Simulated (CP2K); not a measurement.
# CH6BClSi2 (SMILES ClC1B[SiH2][SiH2]1) at PM3

Aim: the vertical singlet–triplet gap of CH6BClSi2 at PM3, from 2 runs. 

Program for the calculation: CP2K 2026.2.

2 further runs of the same task are left out: 1 that didn't finish, 1 set aside as unsound or not needed.

### 1 The structure to begin with

CH6BClSi2 has 11 atoms, charge 0, and is taken as a singlet. SMILES: `ClC1B[SiH2][SiH2]1`. The shape comes from a force field and isn't a relaxed structure.

Bond lengths: Cl1–C2 1.719 Å, C2–B3 1.606 Å, B3–Si4 1.930 Å, C2–Si5 1.873 Å, Si4–Si5 2.183 Å, C2–H6 1.122 Å, B3–H7 1.224 Å, Si4–H8 1.439 Å, Si4–H9 1.543 Å, Si5–H10 1.435 Å, Si5–H11 1.481 Å. Some angles: Cl1–C2–B3 108.6°, Cl1–C2–Si5 111.1°, B3–C2–Si5 105.4°, C2–B3–Si4 92.2°, B3–Si4–Si5 84.5°, C2–Si5–Si4 77.8°, Cl1–C2–H6 109.9°, B3–C2–H6 111.3°, Si5–C2–H6 110.5°, C2–B3–H7 134.7°.

### 2 A single-point energy at PM3

The input, gas.inp:

```
&GLOBAL
  PROJECT gas
  RUN_TYPE ENERGY
  PRINT_LEVEL MEDIUM
&END GLOBAL

&FORCE_EVAL
  METHOD Quickstep
  &DFT
    &QS
      METHOD PM3
      EPS_DEFAULT 1.0E-10
      &SE
        &COULOMB
          CUTOFF [angstrom] 50
          RC_RANGE [angstrom] 0
        &END COULOMB
        &EXCHANGE
          CUTOFF [angstrom] 50
          RC_RANGE [angstrom] 0
        &END EXCHANGE
      &END SE
    &END QS
    ! isolated system
    &POISSON
      PERIODIC NONE
      POISSON_SOLVER ANALYTIC
    &END POISSON
    &SCF
      SCF_GUESS ATOMIC
      EPS_SCF 1.0E-06
      MAX_SCF 100
      ADDED_MOS 2
      &DIAGONALIZATION
        ALGORITHM STANDARD
      &END DIAGONALIZATION
      &MIXING
        METHOD DIRECT_P_MIXING
        ALPHA 0.4
      &END MIXING
    &END SCF
    &PRINT
      &MOMENTS
        PERIODIC F
        REFERENCE COM
        MAX_MOMENT 1
      &END MOMENTS
      &MO ON
        ENERGIES T
        OCCUPATION_NUMBERS T
        NDIGITS 6
        &EACH
          QS_SCF 0
        &END EACH
        ADD_LAST NUMERIC
      &END MO
      &HIRSHFELD OFF
      &END HIRSHFELD
    &END PRINT
  &END DFT
  &SUBSYS
    &CELL
      ABC 11.4 12.4 12.6
      PERIODIC NONE
    &END CELL
    &COORD
      Cl    -1.166700     2.207800     0.419200
      C      0.087700     1.148700    -0.089000
      B      0.657200     0.375500     1.198100
      Si     0.251000    -1.350000     0.434800
      Si    -0.575100    -0.189700    -1.219200
      H      0.895500     1.733600    -0.603000
      H      1.248000     0.714700     2.214600
      H      1.384000    -2.162800     0.078500
      H     -0.874500    -2.008700     1.258700
      H      0.213800    -0.337100    -2.408900
      H     -2.055500    -0.188800    -1.263200
    &END COORD
    &TOPOLOGY
      &CENTER_COORDINATES
      &END CENTER_COORDINATES
    &END TOPOLOGY
  &END SUBSYS
&END FORCE_EVAL
```

Run with:

```sh
$ OMP_NUM_THREADS=1 cp2k.psmp gas.inp > gas.out
```

Log:

```text
CP2K| version string:                                       CP2K version 2026.2
[...]
 GLOBAL| Method name                                                        CP2K
[...]
 GLOBAL| Run type                                                         ENERGY
[...]
                             - Atoms:                                         11
[...]
                             - Spherical basis functions:                     26
[...]
 Number of electrons:                                                         28
[...]
     1 P_Mix/Diag. 0.40E+00    0.0     0.83575075       -21.4266614702 -2.14E+01
[...]
    23 DIIS/Diag.  0.94E-07    0.0     0.00000066       -26.7817709901 -1.35E-13
  *** SCF run converged in    23 steps ***
  Core-core repulsion energy [eV]:                           1603.16400551176253
  Core Hamiltonian energy [eV]:                             -1057.37569185681491
  Two-electron integral energy [eV]:                        -2549.11472884807108
  Electronic energy [eV]:                                   -2331.93305628085045
  Total energy [eV]:                                         -728.76905076908781
  Atomic reference energy [eV]:                               730.05978500034701
  Heat of formation [kcal/mol]:                                29.76504083649903
[...]
 SE_DIPOLE| Moment [Debye]         -0.62851583       0.81527173       0.44264767
 SE_DIPOLE| Derivative [a.u.]       0.00000000       0.00000000       0.00000000
 ENERGY| Total FORCE_EVAL ( QS ) energy [hartree]            -26.781770990066669
[...]
```

Wall time 1 s (1 thread of Intel Xeon Platinum 8375C at 2.90GHz (Ice Lake), shared host); peak memory 0.18 GiB.

### 3 The triplet, same level

The input, gas.inp:

```
&GLOBAL
 PROJECT_NAME gas
 RUN_TYPE ENERGY
 PRINT_LEVEL MEDIUM
&END GLOBAL
&FORCE_EVAL
 METHOD QUICKSTEP
 &DFT
  CHARGE 0
  MULTIPLICITY 3
  LSD T
  ! Quickstep
  &QS
   METHOD PM3
   EPS_DEFAULT 1.0E-10
   &SE
    &COULOMB
     CUTOFF [angstrom] 50
     RC_RANGE [angstrom] 0
    &END COULOMB
    &EXCHANGE
     CUTOFF [angstrom] 50
     RC_RANGE [angstrom] 0
    &END EXCHANGE
   &END SE
  &END QS
  ! no periodic images
  &POISSON
   PERIODIC NONE
   POISSON_SOLVER ANALYTIC
  &END POISSON
  &SCF
   SCF_GUESS ATOMIC
   EPS_SCF 1.0E-06
   MAX_SCF 50
   &OT ON
    MINIMIZER CG
    PRECONDITIONER FULL_ALL
   &END OT
   &OUTER_SCF
    EPS_SCF 1.0E-06
    MAX_SCF 10
   &END OUTER_SCF
  &END SCF
  &PRINT
   &MOMENTS
    PERIODIC F
    REFERENCE COM
    MAX_MOMENT 1
   &END MOMENTS
   &MO_CUBES
    NLUMO 3
    NHOMO -1
    WRITE_CUBE F
   &END MO_CUBES
   &HIRSHFELD OFF
   &END HIRSHFELD
  &END PRINT
 &END DFT
 ! atoms, cell and kinds
 &SUBSYS
  ! vacuum box
  &CELL
   ABC [angstrom] 11.4 12.4 12.6
   PERIODIC NONE
  &END CELL
  &COORD
   Cl    -1.166700     2.207800     0.419200
   C      0.087700     1.148700    -0.089000
   B      0.657200     0.375500     1.198100
   Si     0.251000    -1.350000     0.434800
   Si    -0.575100    -0.189700    -1.219200
   H      0.895500     1.733600    -0.603000
   H      1.248000     0.714700     2.214600
   H      1.384000    -2.162800     0.078500
   H     -0.874500    -2.008700     1.258700
   H      0.213800    -0.337100    -2.408900
   H     -2.055500    -0.188800    -1.263200
  &END COORD
  &TOPOLOGY
   &CENTER_COORDINATES
   &END CENTER_COORDINATES
  &END TOPOLOGY
 &END SUBSYS
&END FORCE_EVAL
```

Run with:

```sh
$ OMP_NUM_THREADS=1 cp2k.psmp -i gas.inp > gas.out 2>&1
```

Log:

```text
CP2K| version string:                                       CP2K version 2026.2
[...]
 GLOBAL| Method name                                                        CP2K
[...]
 GLOBAL| Run type                                                         ENERGY
[...]
                             - Atoms:                                         11
[...]
                             - Spherical basis functions:                     26
[...]
 Number of electrons:                                                         15
[...]
     1 OT CG       0.15E+00    0.0     0.14141061       -22.0138979194 -2.20E+01
[...]
     5 OT CG       0.98E+00    0.0     0.00000100       -26.7063114306 -1.48E-09
  *** SCF run converged in     5 steps ***
  Core-core repulsion energy [eV]:                           1603.16400551176253
  Core Hamiltonian energy [eV]:                             -1054.63120452627300
  Two-electron integral energy [eV]:                        -2550.49698543265640
  Electronic energy [eV]:                                   -2329.87969724260120
  Total energy [eV]:                                         -726.71569173083844
  Atomic reference energy [eV]:                               730.05978500034701
  Heat of formation [kcal/mol]:                                77.11662890576905
[...]
 SE_DIPOLE| Moment [Debye]         -0.66594948      -0.09770847       0.26214328
 SE_DIPOLE| Derivative [a.u.]       0.00000000       0.00000000       0.00000000
 *** WARNING in qs_scf_post_se.F:140 :: Printing of MO cube files not ***
 *** implemented for Semi-Empirical method.                           ***
 ENERGY| Total FORCE_EVAL ( QS ) energy [hartree]            -26.706311430601644
[...]
```

It took 3 s on 1 thread of Intel Xeon Platinum 8375C at 2.90GHz (Ice Lake), shared host; peak memory 0.18 GiB.

### 4 What came out

At PM3:

| quantity | value |
| --- | --- |
| singlet: total energy | -26.78177 Eh |
| singlet: dipole moment | 1.12 D |
| singlet: HOMO energy | -9.13 eV |
| singlet: LUMO energy | -1.60 eV |
| singlet: HOMO–LUMO gap | 7.53 eV |
| singlet: heat of formation | 29.8 kcal/mol |
| triplet: total energy | -26.70631 Eh |
| triplet: dipole moment | 0.72 D |
| triplet: heat of formation | 77.1 kcal/mol |
| vertical energy of the triplet above the singlet | 2.053 eV |

At this shape the triplet lies 2.05 eV (47 kcal/mol) above the singlet.
